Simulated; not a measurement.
# C4H4Si (SMILES C#C[SiH2]C#C): PBE0/cc-pVDZ

What is the vertical ionisation energy of C4H4Si at PBE0/cc-pVDZ? 

Program for the calculation: unnamed code.

42 further runs of the same task are left out: 42 set aside as unsound or not needed.

## 1. Starting point

C4H4Si has 9 atoms, charge 0, and is taken as a singlet. SMILES: `C#C[SiH2]C#C`. The shape is that of a PBE0-D4/def2-TZVP optimisation.

Bond lengths: C1–C2 1.205 Å, C2–Si3 1.821 Å, Si3–C4 1.821 Å, C4–C5 1.206 Å, C1–H6 1.066 Å, Si3–H7 1.481 Å, Si3–H8 1.481 Å, C5–H9 1.066 Å. Angles: C1–C2–Si3 179.3°, C2–Si3–C4 109.7°, Si3–C4–C5 179.3°, C2–C1–H6 179.8°, C2–Si3–H7 109.3°, C2–Si3–H8 109.3°, C4–Si3–H7 109.3°, C4–Si3–H8 109.3°, C4–C5–H9 179.8°, H7–Si3–H8 109.9°.

## 2. A single-point energy at PBE0/cc-pVDZ

The input, run.yaml:

```yaml
crystal:
  periodic: [false, false, false]
  atoms:
    - {symbol: C, position_ang: [1.986100, -0.068000, 1.693000]}
    - {symbol: C, position_ang: [1.245000, -0.318200, 0.775800]}
    - {symbol: Si, position_ang: [0.139500, -0.713800, -0.616400]}
    - {symbol: C, position_ang: [-1.252900, 0.459600, -0.648400]}
    - {symbol: C, position_ang: [-2.180600, 1.228700, -0.681700]}
    - {symbol: H, position_ang: [2.639600, 0.155600, 2.505100]}
    - {symbol: H, position_ang: [0.896100, -0.611400, -1.885800]}
    - {symbol: H, position_ang: [-0.384600, -2.089300, -0.450100]}
    - {symbol: H, position_ang: [-2.999800, 1.910300, -0.708600]}
basis:
  gaussian: {orbitals: cc-pVDZ}
output: {orbitals: {seedname: orbitals}}
accuracy: high
hamiltonian: {xc: {name: PBE0}}
```

Command:

```bash
dft run run.yaml --threads 1 --pin off --max-ram 3480MiB --events-out events.jsonl --progress --plain --runs-dir runs
```

Log:

```text
Warning: RAYON_NUM_THREADS=1 ignored (pool sized by the plan → 1); use --threads N
Functional definition: PBE0
  name "PBE0"
  parameter a = 0.25
  parameter kappa = 0.804
  parameter beta = 0.06672455060314922
  exchange = (1 - a)*pbe_x(kappa = kappa, mu = beta*pi^2/3) + a*exact_x
  correlation = pbe_c(beta = beta)
2067 factors; integrals over basis functions are off by at most 4.4e-9 eV
mean field evaluation 1: about -12072.6677 eV, gradient 4.4e1 eV
mean field evaluation 2: about -12073.0968 eV, gradient 4.3e1 eV
mean field evaluation 4: about -12078.1704 eV, gradient 4.3e0 eV
mean field evaluation 8: about -12078.4419 eV, gradient 1.3e-1 eV
mean field evaluation 16: about -12078.4419 eV, gradient 2.0e-5 eV
mean field -12078.44190265 eV, -443.8745528604 hartree, gradient 2.8e-8 eV, S^2 0.000000; 0 other end points of the search recorded, 0 dependent functions left out
reference -12078.44190525 eV, -443.8745529561 hartree; 21, 21 occupied and 73, 73 virtual orbitals, 2067 factors
Total energy: -12078.44190525 eV, -443.8745529561 hartree
```

It took 2.9 s on 1 thread of AMD EPYC 9R45 (Zen 5), shared host; peak memory 0.33 GiB.

## 3. The doublet cation

The input, in.yaml:

```yaml
crystal:
  periodic: [false, false, false]
  atoms:
    - {symbol: C, position_ang: [1.986100, -0.068000, 1.693000]}
    - {symbol: C, position_ang: [1.245000, -0.318200, 0.775800]}
    - {symbol: Si, position_ang: [0.139500, -0.713800, -0.616400]}
    - {symbol: C, position_ang: [-1.252900, 0.459600, -0.648400]}
    - {symbol: C, position_ang: [-2.180600, 1.228700, -0.681700]}
    - {symbol: H, position_ang: [2.639600, 0.155600, 2.505100]}
    - {symbol: H, position_ang: [0.896100, -0.611400, -1.885800]}
    - {symbol: H, position_ang: [-0.384600, -2.089300, -0.450100]}
    - {symbol: H, position_ang: [-2.999800, 1.910300, -0.708600]}
basis:
  gaussian:
    orbitals: cc-pVDZ
total_charge: 1
magnetization:
  spin_polarized: true
  initial_magnetization: 1
hamiltonian:
  xc: {name: PBE0}
accuracy: high
output:
  orbitals: {seedname: orbitals}
```

Command:

```bash
dft run in.yaml --threads 1 --pin off --max-ram 3480MiB --events-out events.jsonl --progress --plain --runs-dir runs
```

Log, shortened:

```text
Warning: RAYON_NUM_THREADS=1 ignored (pool sized by the plan → 1); use --threads N
[... 7 set-up lines as earlier in the session ...]
2067 factors; integrals over basis functions are off by at most 4.4e-9 eV
mean field evaluation 1: about -12056.4865 eV, gradient 4.3e1 eV
mean field evaluation 2: about -12048.7006 eV, gradient 5.6e1 eV
mean field evaluation 4: about -12067.7061 eV, gradient 8.4e0 eV
mean field evaluation 8: about -12068.1487 eV, gradient 2.2e-1 eV
mean field evaluation 16: about -12068.3920 eV, gradient 4.2e-3 eV
mean field evaluation 32: about -12068.3920 eV, gradient 3.8e-5 eV
mean field evaluation 64: about -12068.2721 eV, gradient 2.4e0 eV
mean field -12068.39202466 eV, -443.5052266563 hartree, gradient 9.6e-8 eV, S^2 0.756324; 4 other end points of the search recorded, 0 dependent functions left out
reference -12068.39202751 eV, -443.5052267609 hartree; 21, 20 occupied and 73, 74 virtual orbitals, 2067 factors
Total energy: -12068.39202751 eV, -443.5052267609 hartree
```

Wall time 13 s (1 thread of AMD EPYC 9R45 (Zen 5), shared host); peak memory 0.48 GiB.

## 4. Summary of results

At PBE0/cc-pVDZ:

| quantity | value |
| --- | --- |
| singlet C4H4Si: total energy | -443.87455 Eh |
| singlet C4H4Si: HOMO energy | -8.09 eV |
| singlet C4H4Si: LUMO energy | -0.18 eV |
| singlet C4H4Si: HOMO–LUMO gap | 7.91 eV |
| doublet cation: total energy | -443.50523 Eh |
| doublet cation: HOMO energy (highest over α and β) | -13.30 eV |
| doublet cation: LUMO energy (lowest over α and β) | -12.01 eV |
| doublet cation: ⟨S²⟩ | 0.756 |
| vertical ionisation energy (to the doublet cation) | 10.050 eV |

What this shows: Removing an electron at fixed nuclei costs 10.05 eV (970 kJ/mol). The negative HOMO energy of the first species, 8.09 eV, lies 1.96 eV below that difference.
